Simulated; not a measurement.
Below is the output of a Python script on the program's Python interface that makes a single point in a Gaussian basis of C4H6GeO, SMILES [GeH3][c]1ccco1. Write a script that gives it. Settings: CAM-B3LYP, def2-SVP basis, multiplicity 1.

```xyz
12

Ge    2.1421    0.0530   -0.1965
C     0.2252    0.0334   -0.1630
C    -0.5549   -0.0731    0.9677
C    -1.8579   -0.0725    0.5183
C    -1.7886    0.0292   -0.8569
O    -0.5317    0.0876   -1.2332
H     2.6272    0.8702   -1.4209
H     2.6684   -1.4011   -0.3008
H     2.6728    0.7042    1.1060
H    -0.2175   -0.1453    1.9931
H    -2.7536   -0.1416    1.1209
H    -2.6314    0.0560   -1.5346
```

```console
$ python energy_c4h6geo.py
E = -62798.118303 eV = -2307.7882815 Ha
converged: True  doubts: none
largest force 2.6758 eV/A, rms 0.8437
dipole moment 0.855 D
Mulliken: [('Ge', 0.33), ('C', -0.005), ('C', -0.045), ('C', -0.029), ('C', 0.097), ('O', -0.136), ('H', -0.072), ('H', -0.075), ('H', -0.074), ('H', -0.003), ('H', -0.004), ('H', 0.015)]
Alpha     -22.531 eV  occupation 2
Alpha     -18.473 eV  occupation 2
Alpha     -18.035 eV  occupation 2
Alpha     -17.142 eV  occupation 2
Alpha     -15.910 eV  occupation 2
Alpha     -14.998 eV  occupation 2
Alpha     -13.437 eV  occupation 2
Alpha     -13.001 eV  occupation 2
Alpha     -12.259 eV  occupation 2
Alpha     -11.067 eV  occupation 2
Alpha     -10.999 eV  occupation 2
Alpha     -10.582 eV  occupation 2
Alpha      -9.539 eV  occupation 2
Alpha      -7.719 eV  occupation 2
Alpha       1.229 eV  occupation 0
Alpha       2.360 eV  occupation 0
Alpha       2.610 eV  occupation 0
Alpha       3.056 eV  occupation 0
Alpha       3.294 eV  occupation 0
Alpha       3.738 eV  occupation 0
Alpha       3.961 eV  occupation 0
Alpha       4.293 eV  occupation 0
Alpha       4.874 eV  occupation 0
Alpha       6.066 eV  occupation 0
```

One script that gives this output:

`energy_c4h6geo.py`:
```python
"""Single point of C4H6GeO."""

from pathlib import Path

import dft
import numpy as np

geometry_ang = [
    ("Ge", (2.1421, 0.053, -0.1965)),
    ("C", (0.2252, 0.0334, -0.163)),
    ("C", (-0.5549, -0.0731, 0.9677)),
    ("C", (-1.8579, -0.0725, 0.5183)),
    ("C", (-1.7886, 0.0292, -0.8569)),
    ("O", (-0.5317, 0.0876, -1.2332)),
    ("H", (2.6272, 0.8702, -1.4209)),
    ("H", (2.6684, -1.4011, -0.3008)),
    ("H", (2.6728, 0.7042, 1.106)),
    ("H", (-0.2175, -0.1453, 1.9931)),
    ("H", (-2.7536, -0.1416, 1.1209)),
    ("H", (-2.6314, 0.056, -1.5346)),
]
system = dft.Crystal.molecule()
for symbol, xyz in geometry_ang:
    system = system.atom(symbol, xyz)

model = (
    system.calculation()
    .basis(gaussian="def2-SVP")
    .functional("CAM-B3LYP")
    .forces()
    .orbitals()
)
res = model.run(threads=1, backend="cpu", runs_dir="runs")
data = res.report

print(f"E = {data['free_energy_ev']:.6f} eV = {data['free_energy_ev'] / 27.211386246:.7f} Ha")
print("converged:", data["converged"], " doubts:", data["published_state_doubts"] or "none")

symbols = [site.symbol for site in system.cartesian_sites]
forces = np.array(data["forces_ev_ang"])
print("largest force", round(float(np.linalg.norm(forces, axis=1).max()), 4), "eV/A, rms", round(float(np.sqrt((forces ** 2).mean())), 4))

charges = data["charge_distribution"]
print("dipole moment", round(4.803205 * float(np.linalg.norm(charges["dipole_moment_e_ang"])), 3), "D")
print("Mulliken:", [(s, round(q, 3)) for s, q in zip(symbols, charges["mulliken_charges_e"])])

lines = Path(data["orbitals_path"]).read_text().splitlines()
field_of = lambda key: [line.split("=")[1].strip() for line in lines if line.startswith(key)]
orbitals = [(27.211386 * float(e), s, float(n)) for e, s, n in zip(field_of("Ene="), field_of("Spin="), field_of("Occup="))]
homo = max(e for e, _, n in orbitals if n > 0.5)
lumo = min(e for e, _, n in orbitals if n < 0.5)
for e, spin, n in sorted(orbitals):
    if homo - 15 < e < lumo + 5:
        print(f"{spin:6s} {e:10.3f} eV  occupation {n:.0f}")
```

Notes:
- Total energies depend on the basis set; only differences at equal settings carry meaning.
- The geometry is a force-field or estimated start, not a minimum of this method, and the basis set is short of its limit.
- Alpha marks a spatial orbital of a restricted run, filled by both spins.
- Levels such as HOMO and LUMO are orbital energies: with these approximate functionals they aren't the ionisation energy and electron affinity, and their gap isn't the fundamental gap.
- The whole script took 8.9 s on 1 thread of Arm Neoverse V2 (shared host), peak memory 0.45 GiB.

(A comment or docstring line of the script was reworded after the run, the code is as it ran; lines on the test bed's own set-up are left out of the output.)
